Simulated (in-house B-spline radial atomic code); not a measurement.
**Ts¹¹⁵⁺: excited configurations in jj coupling**

Wanted: excitation energies of Ts¹¹⁵⁺ as differences of total energies (ΔSCF).

Method: Dirac-Hartree-Fock, average of configuration, Fermi nucleus, basis-set limit. Code: in-house B-spline radial atomic code version 1.

### 1 The atom as given

- element: tennessine (Z = 117)
- charge: +115
- electrons: 2
- configuration: 1s2
- Hamiltonian: Dirac-Coulomb
- nucleus: Fermi, rms radius 6.129 fm


Settings of the run:

```ini
Z = 117
electrons = 2.0
configuration = 1s2
hamiltonian = dirac
method = hf
spin_polarised = False
nucleus = fermi
rms_radius = 6.128898200322215
mass_number = 294
atomic_mass = 294.21084
speed_of_light = 137.035999084
```

The reference is known from an earlier run: -17665.319665 hartree in all. Up to eight levels, counted from the top:

| orbital | occupation | energy (eV) | <r> (bohr) |
| --- | --- | --- | --- |
| 1s1/2 | 2 | -238840.3 | 0.008935 |

### 2 Configuration 1s1 5g+1

In configurations, a minus sign after the shell means j = l − 1/2 and a plus sign j = l + 1/2; the count of electrons follows.

Settings: those of step 1 with these lines changed.

```diff
@@ -2,3 +2,3 @@
 electrons = 2.0
-configuration = 1s2
+configuration = 1s1 5g+1
 hamiltonian = dirac
```

The program writes no log. Results of the run, from its result record (rounded, main fields):

```text
status: converged
scf [iteration, energy, orbital gradient]:
  - [1, -9157.51013246, 4.54]
  - [2, -9159.33003749, 1.45e-07]
  - [3, -9159.33003749, 7.26e-08]
energy [hartree]: {"total": -9159.33003749, "kinetic": 16079.8066667, "nuclear": -25243.8446643, "coulomb": 4.70796022346, "exact_exchange": -1.49380493752e-07}
breit [hartree]: {"gaunt": 1.639358e-07, "retardation": -5.488186e-08, "frequency_dependence": 5.85157e-08}
qed [hartree]: {"uehling": -16.09916, "wichmann_kroll": 1.036482}
recoil [hartree]: 0.01707831
orbitals [hartree, bohr; first row names the columns]:
  - ["name", "occ", "eps", "<r>"]
  - ["1s1/2", 1.0, -8883.5456, 0.0088864]
  - ["5g9/2", 1.0, -271.07652, 0.23396]
sum_r [bohr^k]: {"-1": 216.2846, "1": 0.2428443, "2": 0.0598954}
energy_minus_base [hartree]: 8505.98963
```

Run time: 0.07 s. Hardware: 1 thread, shared host.

energy_minus_base is the energy less that of the reference run.

### 3 Run with 1s1 3p-1

Settings: those of step 2 with these lines changed.

```diff
@@ -2,3 +2,3 @@
 electrons = 2.0
-configuration = 1s1 5g+1
+configuration = 1s1 3p-1
 hamiltonian = dirac
```

From the record:

```text
status: converged
scf [iteration, energy, orbital gradient]:
  - [1, -9856.44595209, 4.43]
  - [2, -9858.2628461, 0.00978]
  - [3, -9858.26285057, 0.00489]
  - [4, -9858.26285169, 0.00244]
  - [5, -9858.26285206, 5.3e-06]
  - [6, -9858.26285206, 7.11e-09]
energy [hartree]: {"total": -9858.26285206, "kinetic": 17560.8948, "nuclear": -27439.0743697, "coulomb": 20.1696551445, "exact_exchange": -0.25293751863}
breit [hartree]: {"gaunt": 0.9137499, "retardation": -0.07689878, "frequency_dependence": 0.05582455}
qed [hartree]: {"uehling": -16.52235, "wichmann_kroll": 1.068655}
recoil [hartree]: 0.01743141
orbitals [hartree, bohr; first row names the columns]:
  - ["name", "occ", "eps", "<r>"]
  - ["1s1/2", 1.0, -8868.3363, 0.0088893]
  - ["3p1/2", 1.0, -970.00984, 0.07892]
sum_r [bohr^k]: {"-1": 235.0585, "1": 0.08780889, "2": 0.007549014}
energy_minus_base [hartree]: 7807.05681
```

Run time: 0.09 s. Hardware: 1 thread, shared host.

### 4 Configuration 1s1 3d-1

Settings: those of step 3 with these lines changed.

```diff
@@ -2,3 +2,3 @@
 electrons = 2.0
-configuration = 1s1 3p-1
+configuration = 1s1 3d-1
 hamiltonian = dirac
```

From the record:

```text
status: converged
scf [iteration, energy, orbital gradient]:
  - [1, -9683.51565105, 4.54]
  - [2, -9685.33440614, 0.00034]
  - [3, -9685.33440617, 0.00017]
  - [4, -9685.33440617, 8.51e-05]
  - [5, -9685.33440618, 6.47e-08]
energy [hartree]: {"total": -9685.33440618, "kinetic": 16711.8703472, "nuclear": -26411.8747176, "coulomb": 14.6739214379, "exact_exchange": -0.00395723671294}
breit [hartree]: {"gaunt": 0.01999003, "retardation": -0.001772304, "frequency_dependence": 0.004999117}
qed [hartree]: {"uehling": -16.09941, "wichmann_kroll": 1.036547}
recoil [hartree]: 0.01805909
orbitals [hartree, bohr; first row names the columns]:
  - ["name", "occ", "eps", "<r>"]
  - ["1s1/2", 1.0, -8873.5836, 0.0088865]
  - ["3d3/2", 1.0, -797.08089, 0.08165]
sum_r [bohr^k]: {"-1": 226.2678, "1": 0.09053625, "2": 0.007862598}
energy_minus_base [hartree]: 7979.98526
```

Wall time 0.08 s (1 thread, shared host).

### 5 1s1 4d-1

Settings: those of step 4 with these lines changed.

```diff
@@ -2,3 +2,3 @@
 electrons = 2.0
-configuration = 1s1 3d-1
+configuration = 1s1 4d-1
 hamiltonian = dirac
```

From the record:

```text
status: converged
scf [iteration, energy, orbital gradient]:
  - [1, -9332.99157367, 4.54]
  - [2, -9334.81081767, 0.000303]
  - [3, -9334.81081769, 0.000151]
  - [4, -9334.81081769, 7.57e-05]
  - [5, -9334.81081769, 3.99e-08]
energy [hartree]: {"total": -9334.81081769, "kinetic": 16309.0731305, "nuclear": -25652.0684292, "coulomb": 8.1867130156, "exact_exchange": -0.00223199399813}
breit [hartree]: {"gaunt": 0.01129529, "retardation": -0.001003959, "frequency_dependence": 0.002900686}
qed [hartree]: {"uehling": -16.09932, "wichmann_kroll": 1.036521}
recoil [hartree]: 0.01740551
orbitals [hartree, bohr; first row names the columns]:
  - ["name", "occ", "eps", "<r>"]
  - ["1s1/2", 1.0, -8880.069, 0.0088864]
  - ["4d3/2", 1.0, -446.5573, 0.16703]
sum_r [bohr^k]: {"-1": 219.7737, "1": 0.1759122, "2": 0.03234943}
energy_minus_base [hartree]: 8330.50885
```

Run time: 0.08 s. Hardware: 1 thread, shared host.

### 6 Run with 1s1 4p-1

Settings: those of step 5 with these lines changed.

```diff
@@ -2,3 +2,3 @@
 electrons = 2.0
-configuration = 1s1 4d-1
+configuration = 1s1 4p-1
 hamiltonian = dirac
```

From the record:

```text
status: converged
scf [iteration, energy, orbital gradient]:
  - [1, -9403.98820231, 4.5]
  - [2, -9405.80648588, 0.00665]
  - [3, -9405.80648735, 0.00332]
  - [4, -9405.80648771, 0.00166]
  - [5, -9405.80648784, 1.65e-06]
  - [6, -9405.80648784, 9.78e-09]
energy [hartree]: {"total": -9405.80648784, "kinetic": 16650.0073592, "nuclear": -26066.103671, "coulomb": 10.3856643069, "exact_exchange": -0.0958403621084}
breit [hartree]: {"gaunt": 0.340945, "retardation": -0.02802868, "frequency_dependence": 0.02430654}
qed [hartree]: {"uehling": -16.27509, "wichmann_kroll": 1.049746}
recoil [hartree]: 0.01718504
orbitals [hartree, bohr; first row names the columns]:
  - ["name", "occ", "eps", "<r>"]
  - ["1s1/2", 1.0, -8877.9636, 0.0088875]
  - ["4p1/2", 1.0, -517.55305, 0.15725]
sum_r [bohr^k]: {"-1": 223.3172, "1": 0.166141, "2": 0.02863931}
energy_minus_base [hartree]: 8259.51318
```

Run time: 0.09 s. Hardware: 1 thread, shared host.

### 7 Energies above the reference

| net move | configuration | energy above the reference (eV) | largest <r> (bohr) |
| --- | --- | --- | --- |
| 1s → 3p1/2 | 1s1 3p-1 | 212440.8 | 0.0789 |
| 1s → 3d3/2 | 1s1 3d-1 | 217146.5 | 0.0816 |
| 1s → 4p1/2 | 1s1 4p-1 | 224752.8 | 0.157 |
| 1s → 4d3/2 | 1s1 4d-1 | 226684.7 | 0.167 |
| 1s → 5g9/2 | 1s1 5g+1 | 231459.8 | 0.234 |

**Reading.** The lowest of them is 1s → 3p1/2 at 212440.8 eV and the highest 1s → 5g9/2 at 231459.8 eV. These are averages over configurations, without correlation, not spectroscopic levels.
